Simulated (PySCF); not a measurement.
# GeH3SF (SMILES [F][GeH2][SH]), step by step

We compute a transition-state search (HF-D4/STO-6G), then vibrational wavenumbers, then a reaction path (HF-D4/STO-6G), then the energy (HF-D4/STO-6G), then the energy (CCSD(T)/6-311G), then the energy of GeH3SF. 

The calculation is run with PySCF 2.14.0.

## Step 1: The system as given

The species is GeH3SF (6 atoms), meant as a singlet with charge 0. SMILES: `[F][GeH2][SH]`. The run starts from this shape.

Bond lengths: F1–Ge2 1.741 Å, Ge2–S3 2.200 Å, Ge2–H4 1.532 Å, Ge2–H5 1.530 Å, S3–H6 1.343 Å. Angles: F1–Ge2–S3 109.3°, F1–Ge2–H4 105.1°, F1–Ge2–H5 106.5°, S3–Ge2–H4 112.0°, S3–Ge2–H5 107.9°, Ge2–S3–H6 94.0°, H4–Ge2–H5 115.8°.

## Step 2: A saddle-point search at HF-D4/STO-6G (density fitting with def2-universal-jkfit) (run 1)

Contents of geometry.xyz:

```xyz
6

F     -1.293112     1.497102    -0.574077
Ge    -0.256800     0.103100    -0.460100
S      1.293400     0.470100     1.056800
H     -1.183688    -1.050426    -0.064364
H      0.436060    -0.034942    -1.817113
H      1.198400    -0.760300     1.587300
```

Contents of job.py:

```python
from pyscf import gto
from pyscf.geomopt.geometric_solver import kernel as optimise

mol = gto.M(
    atom='geometry.xyz',
    max_memory=1860,
    basis='sto-6g',
    cart=True,
    verbose=3,
)

myscf = mol.RHF()
myscf = myscf.density_fit(auxbasis='def2-universal-jkfit')
myscf.disp = 'd4'
converged, mol_eq = optimise(myscf, maxsteps=60, transition=True, hessian=True)
print('converged:', converged)
print(mol_eq.tostring())

myscf.reset(mol_eq)
mol = mol_eq
myscf.kernel()
e_tot = myscf.e_tot
print('E = %.10f Eh' % e_tot)
```

On the command line:

```bash
OMP_NUM_THREADS=1 python job.py
```

What it wrote:

```text
converged SCF energy = -2561.33898650818

WARN: DFTD4 does not support analytical Hessian, using finite difference.

WARN: Mole.unit (angstrom) is changed to Bohr

maxiter                   60
transition                True
----------------------------------------------------------
 Transition state optimization requested.
Custom engine selected.
Requested bond order-based connectivity but it is not available in the current engine
Bonds will be generated from interatomic distances less than 1.20 times sum of covalent radii
18 internal coordinates being used (instead of 18 Cartesians)
Internal coordinate system (atoms numbered from 1):
Distance 1-2
Distance 2-3
Distance 2-4
Distance 2-5
Distance 3-6
Angle 1-2-3
Angle 1-2-4
Angle 1-2-5
Angle 3-2-4
Angle 3-2-5
Angle 4-2-5
Angle 2-3-6
Dihedral 1-2-3-6
Dihedral 4-2-3-6
Dihedral 5-2-3-6
Translation-X 1-6
Translation-Y 1-6
Translation-Z 1-6
Rotation-A 1-6
Rotation-B 1-6
Rotation-C 1-6
> ===== Optimization Info: ====
> Job type: Transition state optimization
> Maximum number of optimization cycles: 60
> Initial / maximum trust radius (Angstrom): 0.010 / 0.030
> Convergence Criteria:
> Will converge when all 5 criteria are reached:
>  |Delta-E| < 1.00e-06
>  RMS-Grad  < 3.00e-04
>  Max-Grad  < 4.50e-04
>  RMS-Disp  < 1.20e-03
>  Max-Disp  < 1.80e-03
> === End Optimization Info ===

Geometry optimization cycle 1
Cartesian coordinates (Angstrom)
 Atom        New coordinates             dX        dY        dZ
   F  -1.293112   1.497102  -0.574077    0.000000  0.000000  0.000000
  Ge  -0.256800   0.103100  -0.460100    0.000000  0.000000  0.000000
   S   1.293400   0.470100   1.056800    0.000000  0.000000  0.000000
   H  -1.183688  -1.050426  -0.064364    0.000000  0.000000  0.000000
   H   0.436060  -0.034942  -1.817113   -0.000000  0.000000  0.000000
   H   1.198400  -0.760300   1.587300    0.000000  0.000000  0.000000

WARN: Mole.unit (angstrom) is changed to Bohr

converged SCF energy = -2561.33898650816
--------------- DFRHF_Scanner gradients ---------------
         x                y                z
0 F    -0.0213943752     0.0241423371    -0.0033959521
1 Ge     0.0168485479    -0.0020486789     0.0167928059
2 S     0.0122251084     0.0154401239     0.0015792069
3 H    -0.0268614924    -0.0254257542     0.0121789242
4 H     0.0207419186     0.0009597343    -0.0312847379
5 H    -0.0015595987    -0.0130678619     0.0041298398
----------------------------------------------
cycle 1: E = -2561.33898651  dE = -2561.34  norm(grad) = 0.071617
>> Using Hessian data provided via params...
>> Initial Cartesian Hessian Eigenvalues
Hessian Eigenvalues:  -2.083e-07  1.560e-07  1.341e-06  3.112e-03  4.348e-03  1.139e-02  1.252e-02
 3.084e-02  4.396e-02  5.380e-02  7.817e-02  8.136e-02    .....    4.892e-01  5.349e-01  7.373e-01

== Summary of harmonic free energy analysis ==
Note: Rotational symmetry is set to 1 regardless of true symmetry
No Imaginary Frequencies

Free energy contributions calculated at @ 300.00 K:
Zero-point vibrational energy:                                   20.2893 kcal/mol
H   (Trans + Rot + Vib = Tot):   1.4904 +   0.8942 +   0.9144 =   3.2991 kcal/mol
S   (Trans + Rot + Vib = Tot):  40.4808 +  25.4565 +   4.6255 =  70.5628 cal/mol/K
TS  (Trans + Rot + Vib = Tot):  12.1442 +   7.6370 +   1.3877 =  21.1688 kcal/mol

Ground State Electronic Energy    : E0                        = -2561.33898651 au (  -1607264.4803 kcal/mol)
Free Energy Correction (Harmonic) : ZPVE + [H-TS]_T,R,V       =     0.00385575 au (         2.4195 kcal/mol)
Gibbs Free Energy (Harmonic)      : E0 + ZPVE + [H-TS]_T,R,V  = -2561.33513076 au (  -1607262.0608 kcal/mol)

Step    0 : Gradient = 2.924e-02/3.894e-02 (rms/max) Energy = -2561.3389865082
Hessian Eigenvalues:  -1.245e-03 -1.468e-06  5.326e-08  2.727e-07  6.723e-07  1.438e-06  8.080e-06
 8.656e-02  1.062e-01  1.201e-01  1.334e-01  1.560e-01    .....    2.430e-01  2.583e-01  3.607e-01

Geometry optimization cycle 2
Cartesian coordinates (Angstrom)
 Atom        New coordinates             dX        dY        dZ
   F  -1.285974   1.493405  -0.575965    0.007138 -0.003697 -0.001888
  Ge  -0.258246   0.103537  -0.459634   -0.001446  0.000437  0.000466
   S   1.282545   0.472613   1.062074   -0.010855  0.002513  0.005274
   H  -1.178494  -1.043263  -0.068001    0.005194  0.007163 -0.003637
   H   0.429861  -0.039865  -1.807532   -0.006199 -0.004923  0.009581
   H   1.204562  -0.761798   1.577448    0.006162 -0.001498 -0.009852
converged SCF energy = -2561.34107811994
--------------- DFRHF_Scanner gradients ---------------
         x                y                z
0 F    -0.0188500939     0.0210379494    -0.0031494303
1 Ge     0.0150217293    -0.0012758837     0.0154370968
2 S     0.0107640885     0.0132247815     0.0018430287
3 H    -0.0246686060    -0.0229315754     0.0111137235
4 H     0.0189290011     0.0009890065    -0.0284480408
5 H    -0.0011963010    -0.0110440299     0.0032035385
----------------------------------------------
cycle 2: E = -2561.34107812  dE = -0.00209161  norm(grad) = 0.0642474
Step    1 : Displace = 1.005e-02/1.243e-02 (rms/max) Trust = 1.000e-02 (=) Grad = 2.623e-02/3.547e-02 (rms/max) E (change) = -2561.3410781199 (-2.092e-03) Quality = 0.999
Hessian Eigenvalues:  -1.648e-03 -1.431e-06  7.601e-08  2.989e-07  7.165e-07  1.455e-06  8.084e-06
 8.656e-02  1.062e-01  1.201e-01  1.335e-01  1.564e-01    .....    2.442e-01  2.585e-01  3.608e-01

Geometry optimization cycle 3
[... 8 lines left out ...]
converged SCF energy = -2561.3436347178
[... 23 lines left out ...]
converged SCF energy = -2561.34644174343
[... 23 lines left out ...]
converged SCF energy = -2561.34884778593
[... 23 lines left out ...]
converged SCF energy = -2561.3496399833
[... 23 lines left out ...]
converged SCF energy = -2561.34962195823
[... 24 lines left out ...]
converged SCF energy = -2561.34963928931
[... 11 lines left out ...]
Not rejecting step - energy change meets convergence criteria
[... 12 lines left out ...]
converged SCF energy = -2561.34963116366
[... 23 lines left out ...]
converged SCF energy = -2561.34961956869
[... 23 lines left out ...]
converged SCF energy = -2561.34960435118
[... 23 lines left out ...]
converged SCF energy = -2561.34958494508
[... 23 lines left out ...]
converged SCF energy = -2561.34956092434
[... 23 lines left out ...]
converged SCF energy = -2561.34953188247
[... 23 lines left out ...]
converged SCF energy = -2561.34950526344
[... 23 lines left out ...]
converged SCF energy = -2561.34948672366
--------------- DFRHF_Scanner gradients ---------------
         x                y                z
0 F     0.0000503738     0.0000210282     0.0000016786
1 Ge     0.0000143612     0.0000016985    -0.0000472648
2 S    -0.0000805515     0.0000551057     0.0001355537
3 H     0.0000062579    -0.0000100609     0.0000198765
4 H    -0.0000430592    -0.0000495656    -0.0000293908
5 H     0.0000525431    -0.0000183322    -0.0000803047
----------------------------------------------
cycle 16: E = -2561.34948672  dE = 1.85398e-05  norm(grad) = 0.000220412
Step   15 : Displace = 2.709e-02/4.621e-02 (rms/max) Trust = 3.000e-02 (=) Grad = 8.998e-05/1.670e-04 (rms/max) E (change) = -2561.3494867237 (+1.854e-05) Quality = 0.964
Hessian Eigenvalues:  -4.434e-04 -6.706e-06 -3.129e-06  9.789e-07  2.616e-06  5.981e-06  9.505e-06
 8.772e-02  1.062e-01  1.202e-01  1.345e-01  1.588e-01    .....    2.522e-01  2.631e-01  3.610e-01

Geometry optimization cycle 17
Cartesian coordinates (Angstrom)
 Atom        New coordinates             dX        dY        dZ
   F  -1.237786   1.557089  -0.682990   -0.033233  0.048967 -0.010090
  Ge  -0.332648   0.160420  -0.452365   -0.023045  0.058631  0.009239
   S   1.025475   0.579539   1.193981   -0.029377  0.090885  0.006650
   H  -1.223253  -0.916669  -0.123036   -0.016903  0.056029  0.018264
   H   0.382330  -0.123859  -1.665005   -0.015667  0.048393  0.015898
   H   1.491646  -0.657840   1.262568    0.048355  0.114189 -0.037949
converged SCF energy = -2561.34947454816
--------------- DFRHF_Scanner gradients ---------------
         x                y                z
0 F     0.0000530778     0.0000089995     0.0000154306
1 Ge     0.0000039458     0.0000167245    -0.0000360998
2 S    -0.0000534636     0.0000676191     0.0001117032
3 H     0.0000046946    -0.0000277751     0.0000160493
4 H    -0.0000297536    -0.0000439736    -0.0000416644
5 H     0.0000214062    -0.0000211359    -0.0000652403
----------------------------------------------
cycle 17: E = -2561.34947455  dE = 1.21755e-05  norm(grad) = 0.000188176
Step   16 : Displace = 2.728e-02/4.651e-02 (rms/max) Trust = 3.000e-02 (=) Grad = 7.682e-05/1.411e-04 (rms/max) E (change) = -2561.3494745482 (+1.218e-05) Quality = 0.963
Hessian Eigenvalues:  -4.138e-04 -4.778e-06 -3.049e-06  7.180e-07  3.887e-06  5.981e-06  9.913e-06
 8.772e-02  1.062e-01  1.202e-01  1.345e-01  1.588e-01    .....    2.522e-01  2.631e-01  3.610e-01

Geometry optimization cycle 18
Cartesian coordinates (Angstrom)
 Atom        New coordinates             dX        dY        dZ
   F  -1.214062   1.571125  -0.689353    0.023724  0.014036 -0.006363
  Ge  -0.348456   0.149539  -0.459309   -0.015808 -0.010881 -0.006944
   S   1.011700   0.525755   1.195715   -0.013775 -0.053784  0.001733
   H  -1.271579  -0.903781  -0.142425   -0.048325  0.012889 -0.019389
   H   0.368610  -0.149534  -1.667049   -0.013720 -0.025675 -0.002044
   H   1.513578  -0.699516   1.198861    0.021932 -0.041676 -0.063707
converged SCF energy = -2561.34946847073
--------------- DFRHF_Scanner gradients ---------------
         x                y                z
0 F     0.0000350486     0.0000017843     0.0000203876
1 Ge    -0.0000060976     0.0000154302    -0.0000242554
2 S    -0.0000169122     0.0000676546     0.0000656155
3 H     0.0000036085    -0.0000279487    -0.0000000124
4 H    -0.0000152836    -0.0000296851    -0.0000230415
5 H    -0.0000005010    -0.0000274585    -0.0000386544
----------------------------------------------
cycle 18: E = -2561.34946847  dE = 6.07744e-06  norm(grad) = 0.000127936
Step   17 : Displace = 2.844e-02/4.846e-02 (rms/max) Trust = 3.000e-02 (=) Grad = 5.223e-05/9.575e-05 (rms/max) E (change) = -2561.3494684707 (+6.077e-06) Quality = 0.978
Hessian Eigenvalues:  -3.960e-04 -5.536e-06 -3.210e-06  4.076e-07  5.650e-06  6.759e-06  1.163e-05
 8.772e-02  1.062e-01  1.202e-01  1.345e-01  1.588e-01    .....    2.522e-01  2.631e-01  3.610e-01

Geometry optimization cycle 19
Cartesian coordinates (Angstrom)
 Atom        New coordinates             dX        dY        dZ
   F  -1.220224   1.571822  -0.705815   -0.006162  0.000697 -0.016462
  Ge  -0.350775   0.154442  -0.464190   -0.002320  0.004902 -0.004881
   S   0.993726   0.540468   1.201291   -0.017974  0.014713  0.005577
   H  -1.273295  -0.901370  -0.153968   -0.001716  0.002411 -0.011543
   H   0.379597  -0.144769  -1.663808    0.010987  0.004764  0.003241
   H   1.531844  -0.669177   1.183807    0.018266  0.030338 -0.015054
converged SCF energy = -2561.34946786943
--------------- DFRHF_Scanner gradients ---------------
         x                y                z
0 F    -0.0000005123     0.0000138090     0.0000032287
1 Ge    -0.0000010585    -0.0000136013    -0.0000022536
2 S     0.0000002769     0.0000203722     0.0000143308
3 H     0.0000084010    -0.0000032706    -0.0000040449
4 H    -0.0000036157    -0.0000076281    -0.0000027096
5 H    -0.0000034671    -0.0000093690    -0.0000085049
----------------------------------------------
cycle 19: E = -2561.34946787  dE = 6.01293e-07  norm(grad) = 3.68974e-05
Step   18 : Displace = 1.300e-02/2.214e-02 (rms/max) Trust = 3.000e-02 (=) Grad = 1.506e-05/2.491e-05 (rms/max) E (change) = -2561.3494678694 (+6.013e-07) Quality = 0.997
Hessian Eigenvalues:  -3.995e-04 -5.557e-06 -3.296e-06 -3.623e-08  5.228e-06  7.051e-06  2.476e-05
 8.772e-02  1.062e-01  1.202e-01  1.345e-01  1.588e-01    .....    2.522e-01  2.631e-01  3.610e-01

Geometry optimization cycle 20
Cartesian coordinates (Angstrom)
 Atom        New coordinates             dX        dY        dZ
   F  -1.218858   1.575289  -0.700819    0.001366  0.003467  0.004996
  Ge  -0.351580   0.154162  -0.474085   -0.000805 -0.000280 -0.009895
   S   0.995628   0.521372   1.193434    0.001902 -0.019095 -0.007858
   H  -1.275682  -0.902971  -0.173104   -0.002387 -0.001602 -0.019136
   H   0.376921  -0.134438  -1.677435   -0.002677  0.010332 -0.013627
   H   1.531064  -0.689215   1.164049   -0.000780 -0.020038 -0.019758
converged SCF energy = -2561.3494678733
--------------- DFRHF_Scanner gradients ---------------
         x                y                z
0 F     0.0000022448    -0.0000072826    -0.0000007816
1 Ge    -0.0000012145     0.0000120401     0.0000025199
2 S     0.0000002883    -0.0000065657    -0.0000059175
3 H    -0.0000057085    -0.0000032354     0.0000020827
4 H     0.0000037932     0.0000018595     0.0000000009
5 H     0.0000006636     0.0000028012     0.0000021916
----------------------------------------------
cycle 20: E = -2561.34946787  dE = -3.86399e-09  norm(grad) = 1.91837e-05
Step   19 : Displace = 2.493e-04/3.991e-04 (rms/max) Trust = 3.000e-02 (=) Grad = 7.832e-06/1.236e-05 (rms/max) E (change) = -2561.3494678733 (-3.864e-09) Quality = 0.171
Hessian Eigenvalues:  -3.995e-04 -5.557e-06 -3.296e-06 -3.623e-08  5.228e-06  7.051e-06  2.476e-05
 8.772e-02  1.062e-01  1.202e-01  1.345e-01  1.588e-01    .....    2.522e-01  2.631e-01  3.610e-01
Converged! =D

converged: True
F          -1.21885800        1.57528897       -0.70081872
Ge         -0.35158004        0.15416154       -0.47408481
S           0.99562804        0.52137206        1.19343365
H          -1.27568151       -0.90297138       -0.17310413
H           0.37692067       -0.13443797       -1.67743544
H           1.53106356       -0.68921512        1.16404932
converged SCF energy = -2561.3494678733
E = -2561.3494678733 Eh
```

Run time: 39 s. Hardware: 1 thread of Intel Xeon Platinum 8488C (Sapphire Rapids), shared host; peak memory 0.37 GiB.

Step by step:

| step | energy from the first frame kept (eV) | largest force (eV/Å) |
| --- | --- | --- |
| 0 | 0.0000 | 2.0024 |
| 1 | -0.0569 | 1.8238 |
| 2 | -0.1265 | 1.5600 |
| 3 | -0.2029 | 1.1678 |
| 4 | -0.2683 | 0.5918 |
| 5 | -0.2899 | 0.0681 |
| 6 | -0.2894 | 0.0259 |
| 7 | -0.2899 | 0.0168 |
| 8 | -0.2897 | 0.0158 |
| 9 | -0.2893 | 0.0152 |
| 10 | -0.2889 | 0.0144 |
| 11 | -0.2884 | 0.0131 |
| 12 | -0.2877 | 0.0118 |
| 13 | -0.2870 | 0.0114 |
| 14 | -0.2862 | 0.0099 |
| 15 | -0.2857 | 0.0086 |
| 16 | -0.2854 | 0.0073 |
| 17 | -0.2852 | 0.0049 |
| 18 | -0.2852 | 0.0013 |
| 19 | -0.2852 | 0.0006 |

After the run. Bond lengths: F1–Ge2 1.680 Å, Ge2–S3 2.175 Å, Ge2–H4 1.436 Å, Ge2–H5 1.436 Å, S3–H6 1.324 Å. Angles: F1–Ge2–S3 106.3°, F1–Ge2–H4 108.6°, F1–Ge2–H5 108.6°, S3–Ge2–H4 111.2°, S3–Ge2–H5 111.2°, Ge2–S3–H6 94.5°, H4–Ge2–H5 110.7°.

(Part 1 of 3 ends here.)
